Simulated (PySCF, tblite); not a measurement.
# C2H6BCl: bond homolysis, part 2 of 3

tblite 0.8.0 and PySCF 2.14.0. Atoms count from 0.

### 11 Single point (CH₃BCl radical): M06-2X/def2-TZVP

Geometry: PBE0-D3(BJ)/def2-SVP.

What the job is given:

```
{"job": {"kind": "sp", "xc": "M06-2X", "basis": "def2-TZVP", "grid": 3}, "charge": 0, "multiplicity": 2}
B      0.008153     0.948851     0.153018
C      1.259071     0.085974     0.461117
Cl    -0.106906     2.106600    -1.136443
H      2.010679     0.761616     0.912093
H      1.712131    -0.319890    -0.459508
H      1.072360    -0.728404     1.174436
```

The log of the run:

```text
coarse grid: 24096 points
cycle   1  E = -524.8877398697  dE =  2.415e-01  |g| = 1.908e-01  |ddm| = 1.504e+00
cycle   2  E = -524.9032686340  dE = -1.553e-02  |g| = 1.495e-01  |ddm| = 4.743e-01
cycle   3  E = -524.9152054390  dE = -1.194e-02  |g| = 2.797e-02  |ddm| = 1.174e-01
cycle   4  E = -524.9160665179  dE = -8.611e-04  |g| = 1.068e-02  |ddm| = 8.497e-02
cycle   5  E = -524.9161942567  dE = -1.277e-04  |g| = 4.919e-03  |ddm| = 2.568e-02
cycle   6  E = -524.9162166861  dE = -2.243e-05  |g| = 1.533e-03  |ddm| = 1.124e-02
cycle   7  E = -524.9162194807  dE = -2.795e-06  |g| = 5.929e-04  |ddm| = 3.958e-03
final grid: 76472 points
cycle   8  E = -524.9173244537  dE = -6.008e-06  |g| = 1.815e-03  |ddm| = 1.011e-02
cycle   9  E = -524.9173248915  dE = -4.378e-07  |g| = 1.392e-03  |ddm| = 2.468e-03
cycle  10  E = -524.9173256741  dE = -7.826e-07  |g| = 1.539e-04  |ddm| = 1.096e-03
cycle  11  E = -524.9173256952  dE = -2.109e-08  |g| = 7.172e-05  |ddm| = 2.486e-04
cycle  12  E = -524.9173257023  dE = -7.080e-09  |g| = 2.540e-05  |ddm| = 1.449e-04
converged SCF energy = -524.9173257023
```

Run time: 11 s. Hardware: 1 thread of Arm Neoverse V2, shared host.

### 12 Optimising the geometry with GFN2-xTB

This step treats C₂H₅BCl radical, labelled `[CH2]B(C)Cl` (the label fixes atoms and charge, not where charge and spin sit).

What the job is given:

```
{"job": {"kind": "relax", "xc": "GFN2-xTB", "basis": "xTB"}, "charge": 0, "multiplicity": 2}
C     -1.229900    -0.529900    -0.332100
B     -0.049800     0.475900    -0.288800
C      1.299700     0.165700     0.518500
Cl    -0.183600     2.026800    -1.147100
H     -0.943700    -1.578300    -0.197200
H     -1.898600    -0.289800     0.535500
H      1.838100     1.077500     0.806800
H      1.947600    -0.384400    -0.170400
H      1.128000    -0.488100     1.384200
```

The log of the run:

```text
step      E/eV     max force
  0    -341.19992    2.644
  1    -341.33624    1.853
  2    -341.48802    1.005
  3    -341.53055    0.740
  4    -341.57386    0.613
  5    -341.59499    0.502
  6    -341.61814    0.362
  7    -341.63354    0.430
  8    -341.65374    0.496
  9    -341.67842    0.446
 10    -341.70672    0.457
 11    -341.72936    0.392
 12    -341.74744    0.418
 13    -341.76273    0.355
 14    -341.77477    0.660
 15    -341.79635    0.530
 16    -341.82531    0.392
 17    -341.84537    0.442
 18    -341.85539    0.328
 19    -341.87041    0.501
 20    -341.88304    0.495
 21    -341.89310    0.332
 22    -341.89740    0.169
 23    -341.89982    0.178
 24    -341.90358    0.204
 25    -341.90634    0.205
 26    -341.90864    0.133
 27    -341.90960    0.074
 28    -341.91025    0.075
 29    -341.91106    0.123
 30    -341.91199    0.122
 31    -341.91291    0.128
 32    -341.91375    0.093
 33    -341.91442    0.068
 34    -341.91491    0.063
 35    -341.91524    0.071
 36    -341.91558    0.047
 37    -341.91589    0.059
 38    -341.91614    0.033
 39    -341.91633    0.036
 40    -341.91643    0.033
 41    -341.91653    0.026
 42    -341.91662    0.024
 43    -341.91667    0.019
 44    -341.91670    0.017
 45    -341.91674    0.015
 46    -341.91679    0.018
 47    -341.91685    0.018
 48    -341.91689    0.011
 49    -341.91691    0.010
```

Along the way: (not every step is listed)

```
step  energy from step 0 (eV)  largest force (eV/Å)
   0                   0.0000                2.6445
   1                  -0.1363                1.8535
   2                  -0.2881                1.0050
   3                  -0.3306                0.7399
   4                  -0.3739                0.6128
   5                  -0.3951                0.5016
   6                  -0.4182                0.3624
   7                  -0.4336                0.4301
   8                  -0.4538                0.4960
  11                  -0.5294                0.3924
  14                  -0.5748                0.6603
  17                  -0.6454                0.4415
  20                  -0.6831                0.4953
  23                  -0.6999                0.1776
  26                  -0.7087                0.1332
  29                  -0.7111                0.1230
  32                  -0.7138                0.0926
  35                  -0.7153                0.0712
  38                  -0.7162                0.0334
  41                  -0.7166                0.0257
  44                  -0.7168                0.0168
  45                  -0.7168                0.0146
  46                  -0.7169                0.0179
  47                  -0.7169                0.0177
  48                  -0.7170                0.0114
  49                  -0.7170                0.0095
```

Distances of close pairs at the start and the end, largest changes first:

```
  bond  before (Å)  after (Å)  change (Å)
 C0–B1       1.551      1.503      -0.048
 C0–H5       1.121      1.079      -0.043
B1–Cl3       1.778      1.740      -0.038
 B1–C2       1.603      1.585      -0.018
 C0–H4       1.095      1.078      -0.017
 C2–H8       1.098      1.088      -0.011
 C2–H6       1.097      1.087      -0.010
 C2–H7       1.094      1.090      -0.004
```

The next job starts from the end point, and lists it.

### 13 Infrared spectrum with GFN2-xTB

What the job is given:

```
{"job": {"kind": "ir", "xc": "GFN2-xTB", "basis": "xTB"}, "charge": 0, "multiplicity": 2}
C     -1.177526    -0.524048    -0.060407
B     -0.048021     0.467213    -0.100112
C      1.406004     0.154515     0.447912
Cl    -0.368790     2.022957    -0.809796
H     -1.075584    -1.515223     0.351516
H     -2.166324    -0.312555    -0.435587
H      1.965443     1.048004     0.714140
H      1.989914    -0.363938    -0.313245
H      1.382743    -0.501635     1.314922
```

The log of the run:

```text
mode    cm-1     km/mol
  1     -11.0      0.83
  2     247.6      0.11
  3     269.7      0.24
  4     285.8      1.86
  5     331.4      0.16
  6     559.9      1.69
  7     697.1      8.35
  8     786.1      3.13
  9     843.1     72.54
 10     864.4      8.40
 11    1028.5    124.84
 12    1222.5     66.43
 13    1391.7     41.82
 14    1423.4      8.55
 15    1480.9      2.27
 16    1484.7      4.69
 17    2997.5     13.47
 18    3035.7     18.90
 19    3043.4     15.50
 20    3092.0      5.76
 21    3121.1     31.90
ZPE 168.778  H(298)-E 187.281  G(298)-E 89.429 kJ/mol  S 328.20 J/(mol K)
```

The strongest bands and the atoms that carry them (share of the mass-weighted mode):

```
cm⁻¹  km/mol                               atoms
 843    72.5  H7 31 %, B1 16 %, H8 16 %, C2 14 %
1028   124.8           B1 51 %, C2 13 %, H8 13 %
1222    66.4                    B1 65 %, C0 16 %
1392    41.8  H7 31 %, H8 26 %, H6 25 %, C2 17 %
2998    13.5                             H7 88 %
3036    18.9                             H8 86 %
3043    15.5                             H6 88 %
3121    31.9                    H4 49 %, H5 41 %
```

### 14 Geometry optimisation at PBE0-D3(BJ)/def2-SVP

This step treats C₂H₅BCl radical, labelled `[CH2]B(C)Cl` (the label fixes atoms and charge, not where charge and spin sit).

The job, as its differences from that of step 13:

```diff
@@ -1,2 +1,2 @@
-{"job": {"kind": "ir", "xc": "GFN2-xTB", "basis": "xTB"}, "charge": 0, "multiplicity": 2}
+{"job": {"xc": "PBE0", "basis": "def2-SVP", "d3": "d3bj", "grid": 1, "kind": "geom"}, "charge": 0, "multiplicity": 2}
 C     -1.177526    -0.524048    -0.060407
```

The log of the run:

```text
step   0  E = -563.77215987  max force = 0.023213
step   1  E = -563.77416086  max force = 0.006294
step   2  E = -563.77429463  max force = 0.000892
step   3  E = -563.77430725  max force = 0.000318
optimisation converged
```

Wall time 14 s (1 thread of Arm Neoverse V2, shared host).

Along the way:

```
step  energy from step 0 (eV)  largest force component (eV/Å)
   0                   0.0000                          1.1937
   1                  -0.0544                          0.3237
   2                  -0.0581                          0.0459
   3                  -0.0584                          0.0164
```

Distances of close pairs at the start and the end, largest changes first:

```
  bond  before (Å)  after (Å)  change (Å)
B1–Cl3       1.740      1.776      +0.037
 C0–B1       1.503      1.533      +0.030
 B1–C2       1.585      1.566      -0.019
 C0–H4       1.078      1.096      +0.018
 C0–H5       1.079      1.095      +0.016
 C2–H7       1.090      1.106      +0.016
 C2–H8       1.088      1.101      +0.013
 C2–H6       1.087      1.099      +0.012
```

The final coordinates are the input of the step that follows.

```
                         at the end point                value
  point group (found at 0.08 Å tolerance)                   C1
rotational constants (GHz, main isotopes)  8.018, 4.552, 2.957
                        dipole moment (D)                 1.68
                                     ⟨S²⟩                0.753
```

### 15 Harmonic vibrations (C₂H₅BCl radical): PBE0-D3(BJ)/def2-SVP

What the job is given:

```
{"job": {"xc": "PBE0", "basis": "def2-SVP", "d3": "d3bj", "grid": 2, "kind": "hessian"}, "charge": 0, "multiplicity": 2}
C     -1.182486    -0.545491    -0.051517
B     -0.030129     0.465276    -0.090700
C      1.404593     0.177139     0.466825
Cl    -0.357096     2.030070    -0.865482
H     -1.069557    -1.542867     0.388475
H     -2.175310    -0.327113    -0.458372
H      1.956670     1.086574     0.742277
H      1.985034    -0.320131    -0.333000
H      1.390801    -0.519197     1.319465
```

The log of the run:

```text
coarse grid: 7984 points
cycle   1  E = -563.6849118856  dE =  1.112e-01  |g| = 2.186e-01  |ddm| = 2.042e+00
cycle   2  E = -563.6912347695  dE = -6.323e-03  |g| = 2.057e-01  |ddm| = 5.344e-01
cycle   3  E = -563.7137171701  dE = -2.248e-02  |g| = 2.010e-02  |ddm| = 2.353e-01
cycle   4  E = -563.7139525334  dE = -2.354e-04  |g| = 1.096e-02  |ddm| = 3.898e-02
cycle   5  E = -563.7140280802  dE = -7.555e-05  |g| = 2.002e-03  |ddm| = 1.560e-02
cycle   6  E = -563.7140323114  dE = -4.231e-06  |g| = 1.464e-03  |ddm| = 4.415e-03
final grid: 72232 points
cycle   7  E = -563.7742871238  dE = -1.539e-05  |g| = 3.890e-03  |ddm| = 1.110e-02
cycle   8  E = -563.7742873493  dE = -2.255e-07  |g| = 3.929e-03  |ddm| = 7.596e-03
cycle   9  E = -563.7742954347  dE = -8.085e-06  |g| = 2.175e-04  |ddm| = 3.594e-03
cycle  10  E = -563.7742954659  dE = -3.121e-08  |g| = 1.001e-04  |ddm| = 4.551e-04
cycle  11  E = -563.7742954751  dE = -9.168e-09  |g| = 4.444e-05  |ddm| = 2.148e-04
cycle  12  E = -563.7742954766  dE = -1.502e-09  |g| = 1.072e-05  |ddm| = 7.052e-05
cycle  13  E = -563.7742954767  dE = -1.157e-10  |g| = 2.004e-06  |ddm| = 2.159e-05
cycle  14  E = -563.7742954767  dE = -2.501e-12  |g| = 6.849e-07  |ddm| = 3.434e-06
converged SCF energy = -563.7742954767

mode    cm-1
  1      31.9
  2     257.8
  3     295.1
  4     305.0
  5     383.4
  6     609.6
  7     718.7
  8     801.5
  9     836.9
 10     853.5
 11    1107.2
 12    1210.3
 13    1329.1
 14    1413.8
 15    1436.0
 16    1437.1
 17    3042.7
 18    3128.6
 19    3151.3
 20    3175.9
 21    3256.7
ZPE 172.155  H(298)-E 190.094  G(298)-E 94.326 kJ/mol  S 321.21 J/(mol K)
```

Wall time 2.5 min (1 thread of Arm Neoverse V2, shared host); peak memory 1.5 GiB.

Zero-point energy 172.16 kJ/mol (xTB gave 168.78).

### 16 Single point (C₂H₅BCl radical): M06-2X/def2-TZVP

Geometry: PBE0-D3(BJ)/def2-SVP.

The job, as its differences from that of step 15:

```diff
@@ -1,2 +1,2 @@
-{"job": {"xc": "PBE0", "basis": "def2-SVP", "d3": "d3bj", "grid": 2, "kind": "hessian"}, "charge": 0, "multiplicity": 2}
+{"job": {"kind": "sp", "xc": "M06-2X", "basis": "def2-TZVP", "grid": 3}, "charge": 0, "multiplicity": 2}
 C     -1.182486    -0.545491    -0.051517
```

The log of the run:

```text
coarse grid: 34216 points
cycle   1  E = -564.2242843828  dE =  2.701e-01  |g| = 2.106e-01  |ddm| = 1.464e+00
cycle   2  E = -564.2416455531  dE = -1.736e-02  |g| = 1.506e-01  |ddm| = 3.294e-01
cycle   3  E = -564.2526090979  dE = -1.096e-02  |g| = 2.490e-02  |ddm| = 1.318e-01
cycle   4  E = -564.2530085817  dE = -3.995e-04  |g| = 8.636e-03  |ddm| = 2.916e-02
cycle   5  E = -564.2530653688  dE = -5.679e-05  |g| = 3.242e-03  |ddm| = 1.021e-02
cycle   6  E = -564.2530768069  dE = -1.144e-05  |g| = 1.176e-03  |ddm| = 4.562e-03
cycle   7  E = -564.2530786453  dE = -1.838e-06  |g| = 5.777e-04  |ddm| = 2.015e-03
final grid: 110208 points
cycle   8  E = -564.2544741889  dE = -8.273e-06  |g| = 1.879e-03  |ddm| = 1.074e-02
cycle   9  E = -564.2544747316  dE = -5.426e-07  |g| = 1.394e-03  |ddm| = 2.418e-03
cycle  10  E = -564.2544754832  dE = -7.517e-07  |g| = 1.443e-04  |ddm| = 1.123e-03
cycle  11  E = -564.2544754993  dE = -1.603e-08  |g| = 7.191e-05  |ddm| = 1.604e-04
cycle  12  E = -564.2544755041  dE = -4.879e-09  |g| = 1.891e-05  |ddm| = 8.723e-05
converged SCF energy = -564.2544755041
```

Wall time 24 s (1 thread of Arm Neoverse V2, shared host); peak memory 0.78 GiB.

### 17 Harmonic vibrations (C₂H₆B radical): PBE0-D3(BJ)/def2-SVP

What the job is given:

```
{"job": {"xc": "PBE0", "basis": "def2-SVP", "d3": "d3bj", "grid": 2, "kind": "hessian"}, "charge": 0, "multiplicity": 2}
C     -1.251389    -0.525085    -0.377680
B     -0.009060     0.394893    -0.256632
C      1.291984     0.171701     0.556127
H     -1.856208    -0.382195    -1.284708
H     -1.021435    -1.598776    -0.248744
H     -1.896306    -0.239733     0.478083
H      1.823121     1.088844     0.849731
H      1.964716    -0.369392    -0.139976
H      1.164075    -0.483272     1.437518
```

The log of the run:

```text
coarse grid: 6984 points
cycle   1  E = -104.3391695202  dE =  6.695e-03  |g| = 2.545e-01  |ddm| = 2.020e+00
cycle   2  E = -104.3406720567  dE = -1.503e-03  |g| = 2.577e-01  |ddm| = 5.046e-01
cycle   3  E = -104.3767155421  dE = -3.604e-02  |g| = 1.148e-02  |ddm| = 2.539e-01
cycle   4  E = -104.3768543203  dE = -1.388e-04  |g| = 4.087e-03  |ddm| = 3.686e-02
cycle   5  E = -104.3768684891  dE = -1.417e-05  |g| = 1.227e-03  |ddm| = 6.850e-03
cycle   6  E = -104.3768701988  dE = -1.710e-06  |g| = 4.455e-04  |ddm| = 4.506e-03
final grid: 65856 points
cycle   7  E = -104.3916877443  dE = -1.143e-05  |g| = 4.331e-03  |ddm| = 1.255e-02
cycle   8  E = -104.3916865470  dE =  1.197e-06  |g| = 4.620e-03  |ddm| = 8.194e-03
cycle   9  E = -104.3916978360  dE = -1.129e-05  |g| = 8.188e-05  |ddm| = 4.243e-03
cycle  10  E = -104.3916978407  dE = -4.710e-09  |g| = 4.229e-05  |ddm| = 2.453e-04
cycle  11  E = -104.3916978421  dE = -1.402e-09  |g| = 5.512e-06  |ddm| = 7.906e-05
cycle  12  E = -104.3916978422  dE = -4.573e-11  |g| = 1.994e-06  |ddm| = 2.263e-05
converged SCF energy = -104.3916978422

mode    cm-1
  1     111.4
  2     131.4
  3     293.1
  4     613.1
  5     637.8
  6     795.6
  7     800.9
  8     998.1
  9    1158.2
 10    1280.8
 11    1328.9
 12    1389.4
 13    1392.0
 14    1427.8
 15    1430.7
 16    3009.6
 17    3012.6
 18    3089.9
 19    3091.0
 20    3151.8
 21    3153.6
ZPE 193.183  H(298)-E 209.340  G(298)-E 124.149 kJ/mol  S 285.73 J/(mol K)
```

It took 90 s on 1 thread of Arm Neoverse V2, shared host; peak memory 1.3 GiB.

Zero-point energy 193.18 kJ/mol (xTB gave 192.28).

### 18 Bond homolysis: M06-2X/def2-TZVP

This step combines the energies above: geometries from PBE0-D3(BJ)/def2-SVP, zero-point and thermal terms from PBE0-D3(BJ)/def2-SVP.

What the job is given:

```
{"job": {"kind": "bd", "cap": 8, "geom": {"xc": "PBE0", "basis": "def2-SVP", "d3": "d3bj", "grid": 1}, "hess": 1, "level": {"xc": "M06-2X", "basis": "def2-TZVP", "grid": 3}}, "charge": 0, "multiplicity": 1}
C     -1.246121    -0.523736    -0.326827
B     -0.039095     0.467231    -0.265807
C      1.282301     0.173276     0.515285
Cl    -0.181097     2.012202    -1.126536
H     -1.873246    -0.410719    -1.222003
H     -0.940470    -1.574508    -0.208573
H     -1.887619    -0.288086     0.544283
H      1.837639     1.071647     0.817854
H      1.936202    -0.393420    -0.175423
H      1.118996    -0.481304     1.385447
```

Output (the driver's rows laid out field by field):

```text
homolysis bond by bond, M06-2X/def2-TZVP // PBE0-D3(BJ)/def2-SVP

row 1
  atoms                   0 1
  elements                C B
  length                  1.5629
  fragments               formula CH3, charge 0, multiplicity 2, smiles [CH3], kept yes, pieces 1, point_group D3h, largest_spin C 1.111; formula CH3BCl, charge 0, multiplicity 2, smiles C[B]Cl, kept yes, pieces 1, point_group C1, largest_spin B 0.909
  electronic              452.6
  zero_kelvin             427.86
  enthalpy                434.29
  free_energy             382.81

row 2
  atoms                   0 4
  elements                C H
  length                  1.0988
  fragments               formula C2H5BCl, charge 0, multiplicity 2, smiles [CH2]B(C)Cl, kept yes, pieces 1, point_group C1, largest_spin C 0.886; formula H, charge 0, multiplicity 2, smiles [H], kept yes, pieces 1
  electronic              422.14
  zero_kelvin             389.28
  enthalpy                394.93
  free_energy             358.62

row 3
  atoms                   1 3
  elements                B Cl
  length                  1.7742
  fragments               formula C2H6B, charge 0, multiplicity 2, smiles C[B]C, kept yes, pieces 1, point_group C2, largest_spin B 0.926; formula Cl, charge 0, multiplicity 2, smiles [Cl], kept yes, pieces 1
  electronic              529.44
  zero_kelvin             517.61
  enthalpy                521.48
  free_energy             479.83
```

Run time: 8.6 min. Hardware: 1 thread of Arm Neoverse V2, shared host; peak memory 0.65 GiB.

Some single points behind these values are not shown above.

Dissociation energies (kJ/mol, gas phase, 298 K for the thermal columns):

```
  bond          fragments  electronic  enthalpy  free energy
 C0–B1     [CH3] + C[B]Cl       452.6     434.3        382.8
 C0–H4  [CH2]B(C)Cl + [H]       422.1     394.9        358.6
B1–Cl3       C[B]C + [Cl]       529.4     521.5        479.8
```

### 19 Single point (C2H6BCl): M06-2X/def2-SVP

Geometry: PBE0-D3(BJ)/def2-SVP.

The job, as its differences from that of step 18:

```diff
@@ -1,2 +1,2 @@
-{"job": {"kind": "bd", "cap": 8, "geom": {"xc": "PBE0", "basis": "def2-SVP", "d3": "d3bj", "grid": 1}, "hess": 1, "level": {"xc": "M06-2X", "basis": "def2-TZVP", "grid": 3}}, "charge": 0, "multiplicity": 1}
+{"job": {"kind": "sp", "xc": "M06-2X", "basis": "def2-SVP", "grid": 3}, "charge": 0, "multiplicity": 1}
 C     -1.246121    -0.523736    -0.326827
```

The log of the run:

```text
coarse grid: 36688 points
cycle   1  E = -564.6096656677  dE =  2.683e-01  |g| = 3.133e-01  |ddm| = 2.869e+00
cycle   2  E = -564.6277468786  dE = -1.808e-02  |g| = 2.145e-01  |ddm| = 6.451e-01
cycle   3  E = -564.6395528035  dE = -1.181e-02  |g| = 2.232e-02  |ddm| = 2.734e-01
cycle   4  E = -564.6397065825  dE = -1.538e-04  |g| = 8.099e-03  |ddm| = 3.443e-02
cycle   5  E = -564.6397264354  dE = -1.985e-05  |g| = 1.759e-03  |ddm| = 1.151e-02
cycle   6  E = -564.6397273344  dE = -8.990e-07  |g| = 6.802e-04  |ddm| = 2.621e-03
final grid: 120016 points
cycle   7  E = -564.6395603742  dE = -4.630e-06  |g| = 1.985e-03  |ddm| = 1.084e-02
cycle   8  E = -564.6395609031  dE = -5.289e-07  |g| = 1.485e-03  |ddm| = 4.686e-03
cycle   9  E = -564.6395614546  dE = -5.515e-07  |g| = 1.243e-04  |ddm| = 2.123e-03
cycle  10  E = -564.6395614592  dE = -4.564e-09  |g| = 4.759e-05  |ddm| = 2.010e-04
converged SCF energy = -564.6395614592
```

Wall time 4.8 s (1 thread of Arm Neoverse V2, shared host); peak memory 0.65 GiB.

### 20 Single point (CH₃ radical): M06-2X/def2-SVP

Geometry: PBE0-D3(BJ)/def2-SVP.

What the job is given:

```
{"job": {"kind": "sp", "xc": "M06-2X", "basis": "def2-SVP", "grid": 3}, "charge": 0, "multiplicity": 2}
C     -1.481501    -0.697120    -0.314756
H     -1.797253    -0.348811    -1.298609
H     -0.819485    -1.559233    -0.228180
H     -1.827658    -0.183270     0.582527
```

The log of the run:

```text
coarse grid: 12600 points
cycle   1  E = -39.7697384266  dE = -1.901e-01  |g| = 7.396e-02  |ddm| = 1.162e+00
cycle   2  E = -39.7740577981  dE = -4.319e-03  |g| = 2.461e-02  |ddm| = 9.970e-02
cycle   3  E = -39.7744917874  dE = -4.340e-04  |g| = 1.398e-02  |ddm| = 3.458e-02
cycle   4  E = -39.7746323590  dE = -1.406e-04  |g| = 2.732e-03  |ddm| = 1.551e-02
cycle   5  E = -39.7746442469  dE = -1.189e-05  |g| = 4.268e-04  |ddm| = 6.596e-03
cycle   6  E = -39.7746445010  dE = -2.540e-07  |g| = 4.018e-05  |ddm| = 9.778e-04
final grid: 43544 points
cycle   7  E = -39.7746366644  dE = -1.907e-06  |g| = 3.472e-04  |ddm| = 1.613e-03
cycle   8  E = -39.7746367778  dE = -1.134e-07  |g| = 1.074e-04  |ddm| = 3.995e-04
cycle   9  E = -39.7746367923  dE = -1.457e-08  |g| = 4.155e-05  |ddm| = 1.953e-04
cycle  10  E = -39.7746367938  dE = -1.507e-09  |g| = 1.444e-05  |ddm| = 5.653e-05
converged SCF energy = -39.7746367938
```

Run time: 0.91 s. Hardware: 1 thread of Arm Neoverse V2, shared host; peak memory 0.64 GiB.

### 21 Single point (CH₃BCl radical): M06-2X/def2-SVP

Geometry: PBE0-D3(BJ)/def2-SVP.

What the job is given:

```
{"job": {"kind": "sp", "xc": "M06-2X", "basis": "def2-SVP", "grid": 3}, "charge": 0, "multiplicity": 2}
B      0.008153     0.948851     0.153018
C      1.259071     0.085974     0.461117
Cl    -0.106906     2.106600    -1.136443
H      2.010679     0.761616     0.912093
H      1.712131    -0.319890    -0.459508
H      1.072360    -0.728404     1.174436
```

The log of the run:

```text
coarse grid: 24096 points
cycle   1  E = -524.6613945039  dE =  2.190e-01  |g| = 1.786e-01  |ddm| = 1.750e+00
cycle   2  E = -524.6770643047  dE = -1.567e-02  |g| = 1.328e-01  |ddm| = 3.951e-01
cycle   3  E = -524.6876300073  dE = -1.057e-02  |g| = 2.460e-02  |ddm| = 1.740e-01
cycle   4  E = -524.6884025926  dE = -7.726e-04  |g| = 8.690e-03  |ddm| = 6.999e-02
cycle   5  E = -524.6884781972  dE = -7.560e-05  |g| = 3.534e-03  |ddm| = 2.055e-02
cycle   6  E = -524.6884899478  dE = -1.175e-05  |g| = 1.138e-03  |ddm| = 7.839e-03
cycle   7  E = -524.6884914988  dE = -1.551e-06  |g| = 3.300e-04  |ddm| = 3.043e-03
final grid: 76472 points
cycle   8  E = -524.6882964392  dE = -3.038e-06  |g| = 1.139e-03  |ddm| = 5.684e-03
cycle   9  E = -524.6882967806  dE = -3.414e-07  |g| = 9.330e-04  |ddm| = 2.278e-03
cycle  10  E = -524.6882972480  dE = -4.674e-07  |g| = 8.749e-05  |ddm| = 1.066e-03
cycle  11  E = -524.6882972637  dE = -1.574e-08  |g| = 5.065e-05  |ddm| = 2.708e-04
cycle  12  E = -524.6882972698  dE = -6.097e-09  |g| = 1.927e-05  |ddm| = 1.787e-04
converged SCF energy = -524.6882972698
```

It took 4.4 s on 1 thread of Arm Neoverse V2, shared host.

(Part 2 of 3 ends here.)
